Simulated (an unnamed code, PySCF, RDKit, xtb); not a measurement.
# CH3OSe: from the formula to a structure

Task: start from the formula CH3OSe (odd number of electrons), draw up candidate structures, narrow them down in stages, and characterise the one that lies lowest at 1000 K.

The funnel: GFN2-xTB relaxations, single points with a density functional, relaxations at B3LYP-D3(BJ)/def2-SVP, harmonic vibrations, and a last energy at a higher level. All values are calculated.

3 further runs of the same task are left out: 1 that didn't finish, 2 set aside as unsound or not needed.

## Step 1: Drawing up candidates

A program enumerates the bonding patterns with one Lewis structure each (two rings at most, one unusual centre or charged pair), with their diastereomers. O–O, O–halogen and N–halogen bonds and N–N–N chains are not drawn. That gives 11 candidates.

```
label        SMILES     spin
 c011        OC[Se]  doublet
 c120        CO[Se]  doublet
 c185    O[CH][SeH]  doublet
 c277      C[Se][O]  doublet
 c325  [CH2][SeH]=O  doublet
 c366   [CH2]O[SeH]  doublet
 c723     [O]C[SeH]  doublet
 c783     O=C[SeH2]  doublet
 c857    [CH2][Se]O  doublet
 c906   [CH]=[SeH]O  doublet
 c938     C1O[SeH]1  doublet
```

Candidates are built by distance geometry, with a force field where one applies, in up to four conformers (letters a to d). 10 starts with atoms placed at random are added, to find patterns that the rules miss.

## Step 2: First filter: tight binding

All 21 starts are relaxed the same way. One of them, c981 (atoms placed at random), in full:

Input file start.xyz:

```xyz
6
c981
C     -0.500490     0.472300    -0.264420
O      1.535390    -0.033190     1.246490
Se    -0.751810    -0.109800     1.968400
H     -0.610730    -1.498720     1.019190
H     -0.426110     0.108110    -1.110190
H     -0.447960     1.213130    -1.236010
```

Started as:

```sh
$ xtb start.xyz --gfn 2 --opt --uhf 1
```

The program printed, shortened:

```text
* xtb version 6.7.1
[...]
          :  # basis functions                  21          :
[...]
          :  # electrons                        19          :
[...]
          :  Hamiltonian                  GFN2-xTB          :
[...]
          :  net charge                          0          :
          :  unpaired electrons                  1          :
[...]
   *** convergence criteria satisfied after 23 iterations ***
[...]
   *** GEOMETRY OPTIMIZATION CONVERGED AFTER 35 ITERATIONS ***
[...]
   *** convergence criteria satisfied after 3 iterations ***
[...]
         ::                     SUMMARY                     ::
         :::::::::::::::::::::::::::::::::::::::::::::::::::::
         :: total energy             -10.779107318372 Eh    ::
         :: gradient norm              0.000421002332 Eh/a0 ::
         :: HOMO-LUMO gap              4.324519748855 eV    ::
         ::.................................................::
         :: SCC energy               -10.839888390564 Eh    ::
         :: -> isotropic ES            0.030956648043 Eh    ::
         :: -> anisotropic ES          0.003310705479 Eh    ::
         :: -> anisotropic XC          0.002315101693 Eh    ::
         :: -> dispersion             -0.002585064949 Eh    ::
         :: repulsion energy           0.060781072191 Eh    ::
         :: add. restraining           0.000000000000 Eh    ::
         :: total charge              -0.000000000000 e     ::
         :::::::::::::::::::::::::::::::::::::::::::::::::::::
[...]
        10        1.0000           -0.3814398             -10.3795 (HOMO)
        11                         -0.2225166              -6.0550 (LUMO)
[...]
     #   Z          covCN         q      C6AA      α(0)
     1   6          2.828    -0.098    30.453     9.043
     2   8          0.855    -0.345    20.623     6.088
     3  34          2.746     0.153   230.699    26.466
     4   1          0.913     0.114     1.661     2.016
     5   1          0.926     0.097     1.809     2.104
     6   1          0.926     0.079     1.987     2.205
[...]
     #   Z sym  total        # sym  WBO       # sym  WBO       # sym  WBO
 ---------------------------------------------------------------------------
     1   6      3.468 --     3      1.332     6      0.963     5      0.944
                             2      0.155
     2   8      2.179 --     3      1.938     1      0.155
     3  34      4.163 --     2      1.938     1      1.332     4      0.838
     4   1      0.982 --     3      0.838
     5   1      0.991 --     1      0.944
     6   1      0.994 --     1      0.963
 ---------------------------------------------------------------------------
[...]
molecular dipole:
                 x           y           z       tot (Debye)
 q only:       -1.185       0.310      -0.450
   full:       -1.364       0.510      -0.427       3.857
molecular quadrupole (traceless):
[...]
          | TOTAL ENERGY              -10.779107318372 Eh   |
          | GRADIENT NORM               0.000421002332 Eh/α |
          | HOMO-LUMO GAP               4.324519748855 eV   |
           -------------------------------------------------
[...]
```

## Step 3: What the search left

21 of the 21 relaxations converged; 4 ended on a minimum already found. 17 distinct structures remain:

```csv
label,start,SMILES after,spin,energy (kcal/mol),note
c120a,drawn,CO[Se],doublet,0.0,
c011a,drawn,OC[Se],doublet,0.1,
c277a,drawn,C[Se][O],doublet,9.2,
c366a,drawn,[CH2][O].[SeH] ‡,doublet,24.0,fell apart
c938a,drawn,[CH2][O].[SeH] ‡,doublet,26.4,fell apart
c187,random,O[CH][SeH],doublet,27.1,
c723a,drawn,[CH2][O].[SeH] ‡,doublet,27.2,fell apart
c666,random,O[CH][SeH],doublet,29.1,
c857a,drawn,[CH2][Se]O,doublet,30.2,
c368,random and drawn,O[CH][SeH],doublet,30.4,
c783a,drawn and random,O=C[SeH2],doublet,48.1,
c684,random,[CH][O].[SeH2] ‡,doublet,55.3,fell apart
c032,random,[CH][O].[SeH2] ‡,doublet,55.8,fell apart
c325a,drawn and random,[CH2][SeH]=O,doublet,57.1,
c994,random,O[C][SeH2],doublet,83.7,
c959,random and drawn,[CH]=[SeH]O,doublet,86.8,
c778,random,[CH]=[SeH]O,doublet,90.3,
```

‡ marks the bonded skeleton alone, with all bonds drawn single: no Lewis structure was assigned that passes a check against the bond lengths.

GFN2-xTB has no spin polarisation, so it can't rank spin states and is rough for open shells.

## Step 4: Single points on the low minima

A choice of the minima (the low ones first, few conformers of a pattern, up to a cap) and the lowest that fell apart get a single point at r2SCAN-D4/def2-SVP on the tight-binding geometry, and one at HF/STO-3G for comparison. Within 40 kcal/mol but not screened, among others: c368. The first, c120a:

Input file input.yaml:

```yaml
basis:
  gaussian:
    orbitals: def2-SVP
crystal:
  periodic: [false, false, false]
  atoms:
    - {symbol: C, position_ang: [0.190687, 1.971803, 1.971554]}
    - {symbol: O, position_ang: [-0.668070, 2.582364, 1.047984]}
    - {symbol: Se, position_ang: [-2.373568, 2.936968, 1.504592]}
    - {symbol: H, position_ang: [0.327930, 2.584010, 2.867470]}
    - {symbol: H, position_ang: [-0.168590, 0.982917, 2.271235]}
    - {symbol: H, position_ang: [1.148968, 1.864878, 1.460644]}
magnetization:
  spin_polarized: true
  initial_magnetization: 1
hamiltonian:
  xc: {name: r2SCAN}
  dispersion: d4
scf:
  lower_state_search: off
```

Started as:

```sh
$ dft run input.yaml --threads 1 --pin off --max-ram 2610MiB --events-out events.jsonl --progress --plain --runs-dir runs
```

The program printed, shortened:

```text
Warning: RAYON_NUM_THREADS=1 ignored (pool sized by the plan → 1); use --threads N
Functional definition: r2SCAN
  name "r2SCAN"
[...]
821 factors; their error is unknown
[...]
mean field -68468.63297987 eV, -2516.1758523039 hartree, gradient 7.8e-6 eV, S^2 0.752907; 0 other end points of the search recorded, 0 dependent functions left out
reference -68468.63298803 eV, -2516.1758526038 hartree; 26, 25 occupied and 49, 50 virtual orbitals, 821 factors
Total energy: -68468.65323789 eV, -2516.1765967725 hartree
Checks for a lower state left out: stability, starts, cluster_reference, orbital_swaps, neighbouring_geometries, increment
```

Wall time 3.6 s (1 thread of Arm Neoverse V2, shared host).

Relative energies in kcal/mol, each column from its lowest structure that stays in one piece:

| label | SMILES | spin | GFN2-xTB | HF/STO-3G | r2SCAN-D4/def2-SVP |
| --- | --- | --- | --- | --- | --- |
| c011a | OC[Se] | doublet | 0.1 | 0.0 | 0.0 |
| c277a | C[Se][O] | doublet | 9.2 | 13.7 | 9.4 |
| c120a | CO[Se] | doublet | 0.0 | 3.4 | 9.6 |
| c187 | O[CH][SeH] | doublet | 27.1 | 22.1 | 13.7 |
| c666 | O[CH][SeH] | doublet | 29.1 | 22.2 | 15.7 |
| c366a | [CH2][O].[SeH] ‡ | doublet | 24.0 | 35.0 | 19.4 |
| c857a | [CH2][Se]O | doublet | 30.2 | 38.3 | 25.9 |

‡ marks the bonded skeleton alone, with all bonds drawn single: no Lewis structure was assigned that passes a check against the bond lengths.

Measured from c011a, GFN2-xTB misplaces c187 by 13 kcal/mol against r2SCAN-D4/def2-SVP, so minima dropped on its energies alone could hide the lowest isomer.

## Step 5: Relaxing the best candidates

5 candidates are relaxed at B3LYP-D3(BJ)/def2-SVP (chosen among the lowest in one piece). The first, c011a:

Input file input.yaml:

```yaml
crystal:
  periodic: [false, false, false]
  atoms:
    - {symbol: C, position_ang: [-0.047338, 2.311287, 2.098405]}
    - {symbol: O, position_ang: [0.104615, 1.559773, 0.959795]}
    - {symbol: Se, position_ang: [-1.647203, 3.511792, 2.036889]}
    - {symbol: H, position_ang: [-0.606164, 0.911043, 0.885871]}
    - {symbol: H, position_ang: [0.820172, 2.966381, 2.182705]}
    - {symbol: H, position_ang: [-0.152539, 1.711505, 3.009938]}
basis:
  gaussian: {orbitals: def2-SVP}
relax: {f_tol: 0.003}
hamiltonian: {xc: {name: B3LYP}, dispersion: d3bj}
magnetization: {spin_polarized: true, initial_magnetization: 1}
```

Started as:

```sh
$ dft run input.yaml --threads 1 --pin off --max-ram 2610MiB --events-out events.jsonl --progress --plain --runs-dir runs
```

The program printed, shortened:

```text
Warning: RAYON_NUM_THREADS=1 ignored (pool sized by the plan → 1); use --threads N
[...]
Functional definition: B3LYP
  name "B3LYP"
[...]
796 factors; integrals over basis functions are off by at most 4.0e-4 eV
[...]
mean field -68471.86429736 eV, -2516.2946010315 hartree, gradient 2.6e-6 eV, S^2 0.752359; 2 other end points of the search recorded, 0 dependent functions left out
[...]
reference -68471.86447999 eV, -2516.2946077431 hartree; 26, 25 occupied and 49, 50 virtual orbitals, 796 factors
relax step   1: F+E_penalty+E_count = -68472.03738704 eV  Δ(F+E_penalty+E_count) = +0.000e0 eV  max|allowed force component| = 6.151e-1 eV/Å  Δτ_max = 0.0000 Å  (74 SCF iters, accepted)
[...]
relax step   3: F+E_penalty+E_count = -68472.07062355 eV  Δ(F+E_penalty+E_count) = -5.126e-3 eV  max|allowed force component| = 1.194e-1 eV/Å  Δτ_max = 0.0239 Å  (85 SCF iters, accepted)
[...]
796 factors; integrals over basis functions are off by at most 3.8e-4 eV
[...]
mean field -68471.90084816 eV, -2516.2959442485 hartree, gradient 5.3e-6 eV, S^2 0.752257; 3 other end points of the search recorded, 0 dependent functions left out
[...]
reference -68471.90102998 eV, -2516.2959509303 hartree; 26, 25 occupied and 49, 50 virtual orbitals, 796 factors
Total energy: -68472.07491670 eV, -2516.3023411492 hartree
Atom 0 at    -0.045733     2.309564     2.085958 Å, force    -0.002719     0.000660    -0.000848 eV/Å
Atom 1 at     0.152183     1.484548     0.989378 Å, force     0.000598    -0.000980     0.000027 eV/Å
Atom 2 at    -1.650914     3.451499     2.044330 Å, force     0.001275    -0.000631     0.000562 eV/Å
Atom 3 at    -0.662138     0.987936     0.827054 Å, force     0.000205     0.000418    -0.000310 eV/Å
Atom 4 at     0.828052     2.973008     2.177881 Å, force     0.001023     0.001098    -0.000487 eV/Å
Atom 5 at    -0.149907     1.765225     3.049002 Å, force    -0.000383    -0.000564     0.001057 eV/Å
Dipole moment:    -0.041852    -0.173573     0.145746 e Å
```

It took 57 s on 1 thread of Arm Neoverse V2, shared host.

Energy change by step (eV): 0.0000, -0.0281, -0.0332, -0.0367, -0.0361, -0.0372, -0.0372, -0.0373, -0.0373.

After the run. Bond lengths: C1–O2 1.386 Å, C1–Se3 1.970 Å, O2–H4 0.968 Å, C1–H5 1.101 Å, C1–H6 1.111 Å. Angles: O2–C1–Se3 116.4°, C1–O2–H4 108.5°, O2–C1–H5 108.1°, O2–C1–H6 114.0°, Se3–C1–H5 107.4°, Se3–C1–H6 103.1°, H5–C1–H6 107.3°.

## Step 6: After refinement

```
label     spin  r2SCAN-D4/def2-SVP (kcal/mol)  B3LYP-D3(BJ)/def2-SVP, relaxed (kcal/mol)  time
c011a  doublet                            0.0                                        0.0  57 s
c120a  doublet                            9.6                                        8.1  28 s
c277a  doublet                            9.4                                        9.7  27 s
 c187  doublet                           13.7                                       15.3  62 s
 c666  doublet                           15.7                                       17.7  40 s
```

c011a: Bond lengths: C1–O2 1.386 Å, C1–Se3 1.970 Å, O2–H4 0.968 Å, C1–H5 1.101 Å, C1–H6 1.111 Å. Angles: O2–C1–Se3 116.4°, C1–O2–H4 108.5°, O2–C1–H5 108.1°, O2–C1–H6 114.0°, Se3–C1–H5 107.4°, Se3–C1–H6 103.1°, H5–C1–H6 107.3°.

c120a: Bond lengths: C1–O2 1.422 Å, O2–Se3 1.793 Å, C1–H4 1.103 Å, C1–H5 1.103 Å, C1–H6 1.101 Å. Angles: C1–O2–Se3 117.8°, O2–C1–H4 111.4°, O2–C1–H5 111.4°, O2–C1–H6 106.4°, H4–C1–H5 108.8°, H4–C1–H6 109.4°, H5–C1–H6 109.4°.

c277a: Bond lengths: C1–Se3 1.968 Å, O2–Se3 1.675 Å, C1–H4 1.099 Å, C1–H5 1.100 Å, C1–H6 1.099 Å. Angles: C1–Se3–O2 102.5°, Se3–C1–H4 108.6°, Se3–C1–H5 108.6°, Se3–C1–H6 108.6°, H4–C1–H5 110.5°, H4–C1–H6 110.1°, H5–C1–H6 110.5°.

c187: Bond lengths: C1–O2 1.352 Å, C1–Se3 1.904 Å, O2–H4 0.970 Å, Se3–H5 1.488 Å, C1–H6 1.093 Å. Angles: O2–C1–Se3 120.8°, C1–O2–H4 108.7°, O2–C1–H6 113.4°, Se3–C1–H6 119.4°, C1–Se3–H5 96.6°.

## Step 7: Vibrations and thermal terms

The lowest few in one piece go on as finalists (c187, c666 drop out). Harmonic vibrations at B3LYP-D3(BJ)/def2-SVP test each finalist and give the zero-point energy and the thermal terms. The first, c011a:

Input file input.yaml:

```yaml
crystal:
  periodic: [false, false, false]
  atoms:
    - {symbol: C, position_ang: [-0.045733, 2.309564, 2.085958]}
    - {symbol: O, position_ang: [0.152183, 1.484548, 0.989378]}
    - {symbol: Se, position_ang: [-1.650914, 3.451499, 2.044330]}
    - {symbol: H, position_ang: [-0.662138, 0.987936, 0.827054]}
    - {symbol: H, position_ang: [0.828052, 2.973008, 2.177881]}
    - {symbol: H, position_ang: [-0.149907, 1.765225, 3.049002]}
basis:
  gaussian:
    orbitals: def2-SVP
magnetization:
  spin_polarized: true
  initial_magnetization: 1
hamiltonian:
  xc: {name: B3LYP}
  dispersion: d3bj
scf:
  lower_state_search: "off"
phonons: {}
```

Started as:

```sh
$ dft run input.yaml --threads 1 --pin off --max-ram 2610MiB --events-out events.jsonl --progress --plain --runs-dir runs
```

The program printed, shortened:

```text
Warning: RAYON_NUM_THREADS=1 ignored (pool sized by the plan → 1); use --threads N
[... 2 set-up lines as earlier in the session ...]
[...]
795 factors; integrals over basis functions are off by at most 3.8e-4 eV
[...]
mean field -68471.90084264 eV, -2516.2959440457 hartree, gradient 5.6e-6 eV, S^2 0.752257; 0 other end points of the search recorded, 0 dependent functions left out
[...]
reference -68471.90102396 eV, -2516.2959507090 hartree; 26, 25 occupied and 49, 50 virtual orbitals, 795 factors
[...]
795 factors; integrals over basis functions are off by at most 3.8e-4 eV
[...]
mean field -68471.90071747 eV, -2516.2959394459 hartree, gradient 1.3e-6 eV, S^2 0.752262; 0 other end points of the search recorded, 0 dependent functions left out
[...]
reference -68471.90089877 eV, -2516.2959461085 hartree; 26, 25 occupied and 49, 50 virtual orbitals, 795 factors
[...]
reference -68471.90093869 eV, -2516.2959475754 hartree; 26, 25 occupied and 49, 50 virtual orbitals, 795 factors
Total energy: -68472.07491067 eV, -2516.3023409279 hartree
Atom 0 at    -0.045733     2.309564     2.085958 Å, force    -0.002719     0.000688    -0.000872 eV/Å
Atom 1 at     0.152183     1.484548     0.989378 Å, force     0.000595    -0.001019     0.000030 eV/Å
Atom 2 at    -1.650914     3.451499     2.044330 Å, force     0.001274    -0.000635     0.000572 eV/Å
Atom 3 at    -0.662138     0.987936     0.827054 Å, force     0.000211     0.000434    -0.000320 eV/Å
Atom 4 at     0.828052     2.973008     2.177881 Å, force     0.001020     0.001099    -0.000478 eV/Å
Atom 5 at    -0.149907     1.765225     3.049002 Å, force    -0.000381    -0.000567     0.001069 eV/Å
Dipole moment:    -0.041851    -0.173574     0.145746 e Å
Vibrations: 273.23 356.99 558.01 727.01 1108.63 1159.54 1262.80 1360.47 1443.88 2956.25 3097.67 3797.26 cm⁻¹, zero-point energy 1.122165 eV
Checks for a lower state left out: stability, starts, cluster_reference, orbital_swaps, neighbouring_geometries, increment
```

Run time: 86 s. Hardware: 1 thread of Arm Neoverse V2, shared host.

## Step 8: Thermal terms of the finalists

At 1000 K and 1 atm, ideal gas, rigid rotor and harmonic oscillator:

```
label    SMILES     spin  point group  lowest mode (cm⁻¹)  zero-point (kcal/mol)  G − E (kcal/mol)
c011a    OC[Se]  doublet           C1                 273                   25.9             -50.5
c120a    CO[Se]  doublet           Cs                  84                   25.8             -50.4
c277a  C[Se][O]  doublet           Cs                  68                   24.2             -53.9
```

Chiral structures get −RT ln 2 for their mirror image.

## Step 9: Energies at the top level

Each finalist gets a single point at CCSD(T)/def2-SVP + MP2/def2-TZVPP - MP2/def2-SVP.

c011a, CCSD(T)/def2-SVP:

Changes to input.yaml since step 7:

```diff
@@ -15,7 +15,6 @@
   initial_magnetization: 1
-hamiltonian:
-  xc: {name: B3LYP}
-  dispersion: d3bj
 scf:
-  lower_state_search: "off"
-phonons: {}
+  omitted_lower_state_checks: [cluster_reference]
+correlation:
+  method: ccsd_t
+  frozen_orbitals: {C: 1, O: 1, Se: 9, H: 0}
```

Started as:

```sh
$ dft run input.yaml --threads 1 --pin off --max-ram 2610MiB --events-out events.jsonl --progress --plain --runs-dir runs
```

The program printed, shortened:

```text
Warning: RAYON_NUM_THREADS=1 ignored (pool sized by the plan → 1); use --threads N
Functional definition: HF
  name "HF"
[...]
740 factors; integrals over basis functions are off by at most 1.3e-3 eV
[...]
mean field -68406.82023564 eV, -2513.9042758515 hartree, gradient 5.5e-6 eV, S^2 0.759508; 4 other end points of the search recorded, 0 dependent functions left out
11 core orbitals not correlated: weight in the atoms' cores, before any rotation towards them, 1.000 or more for the frozen orbitals, at most 0.000 for the correlated occupied ones
reference -68406.82023564 eV, -2513.9042758515 hartree; 15, 14 occupied and 49, 50 virtual orbitals, 740 factors
second order -14.66152472 eV of doubles, -0.00000000 eV of singles
cycle   1  -14.85407801 eV  change   -1.9e-1 eV  update   7.8e-2
[...]
cycle  16  -15.28606496 eV  change   -7.3e-6 eV  update   3.0e-5
perturbative correction -0.38541455 eV, -0.0141637235 hartree
Total energy: -68422.49171514 eV, -2514.4801921009 hartree
Checks for a lower state left out: cluster_reference
```

Run time: 21 s. Hardware: 1 thread of Arm Neoverse V2, shared host.

## Step 10: c011a at MP2/def2-TZVPP

Input file input.yaml:

```yaml
crystal:
  periodic: [false, false, false]
  atoms:
    - symbol: C
      position_ang: [-0.045733, 2.309564, 2.085958]
    - symbol: O
      position_ang: [0.152183, 1.484548, 0.989378]
    - symbol: Se
      position_ang: [-1.650914, 3.451499, 2.044330]
    - symbol: H
      position_ang: [-0.662138, 0.987936, 0.827054]
    - symbol: H
      position_ang: [0.828052, 2.973008, 2.177881]
    - symbol: H
      position_ang: [-0.149907, 1.765225, 3.049002]
basis:
  gaussian:
    orbitals: def2-TZVPP
magnetization:
  spin_polarized: true
  initial_magnetization: 1
correlation:
  method: mp2
  frozen_orbitals: {C: 1, O: 1, Se: 9, H: 0}
```

Started as:

```sh
$ dft run input.yaml --threads 1 --pin off --max-ram 2610MiB --events-out events.jsonl --progress --plain --runs-dir runs
```

The program printed, shortened:

```text
Warning: RAYON_NUM_THREADS=1 ignored (pool sized by the plan → 1); use --threads N
[... 2 set-up lines as earlier in the session ...]
[...]
959 factors; integrals over basis functions are off by at most 9.7e-4 eV
[...]
mean field -68418.75529837 eV, -2514.3428813172 hartree, gradient 3.1e-6 eV, S^2 0.762391; 4 other end points of the search recorded, 0 dependent functions left out
11 core orbitals not correlated: weight in the atoms' cores, before any rotation towards them, 1.000 or more for the frozen orbitals, at most 0.000 for the correlated occupied ones
reference -68418.75529837 eV, -2514.3428813172 hartree; 15, 14 occupied and 126, 127 virtual orbitals, 959 factors
second order -17.88311329 eV of doubles, -0.00000000 eV of singles
Total energy: -68436.63841166 eV, -2515.0000736089 hartree
```

Run time: 15 s. Hardware: 1 thread of Arm Neoverse V2, shared host.

## Step 11: c120a at CCSD(T)/def2-SVP

Input file input.yaml:

```yaml
crystal:
  periodic: [false, false, false]
  atoms:
    - {symbol: C, position_ang: [0.192365, 1.972750, 1.967253]}
    - {symbol: O, position_ang: [-0.672110, 2.592328, 1.022962]}
    - {symbol: Se, position_ang: [-2.360700, 2.925304, 1.526724]}
    - {symbol: H, position_ang: [0.315577, 2.594653, 2.869781]}
    - {symbol: H, position_ang: [-0.184275, 0.980907, 2.268705]}
    - {symbol: H, position_ang: [1.166500, 1.856998, 1.468054]}
basis:
  gaussian: {orbitals: def2-SVP}
magnetization: {spin_polarized: true, initial_magnetization: 1}
correlation: {method: ccsd_t, frozen_orbitals: {C: 1, O: 1, Se: 9, H: 0}}
scf: {omitted_lower_state_checks: [cluster_reference]}
```

Started as:

```sh
$ dft run input.yaml --threads 1 --pin off --max-ram 2610MiB --events-out events.jsonl --progress --plain --runs-dir runs
```

The program printed, shortened:

```text
Warning: RAYON_NUM_THREADS=1 ignored (pool sized by the plan → 1); use --threads N
[... 2 set-up lines as earlier in the session ...]
[...]
738 factors; integrals over basis functions are off by at most 1.2e-3 eV
[...]
mean field -68406.19168810 eV, -2513.8811771557 hartree, gradient 2.5e-6 eV, S^2 0.759561; 4 other end points of the search recorded, 0 dependent functions left out
11 core orbitals not correlated: weight in the atoms' cores, before any rotation towards them, 1.000 or more for the frozen orbitals, at most 0.000 for the correlated occupied ones
reference -68406.19168810 eV, -2513.8811771557 hartree; 15, 14 occupied and 49, 50 virtual orbitals, 738 factors
second order -14.77624932 eV of doubles, -0.00000000 eV of singles
cycle   1  -14.88108406 eV  change   -1.0e-1 eV  update   1.0e-1
[...]
cycle  12  -15.43892678 eV  change    4.4e-6 eV  update   1.1e-5
perturbative correction -0.42158519 eV, -0.0154929699 hartree
Total energy: -68422.05220007 eV, -2514.4640402197 hartree
Checks for a lower state left out: cluster_reference
```

It took 19 s on 1 thread of Arm Neoverse V2, shared host.

(Part 1 of 2 ends here.)
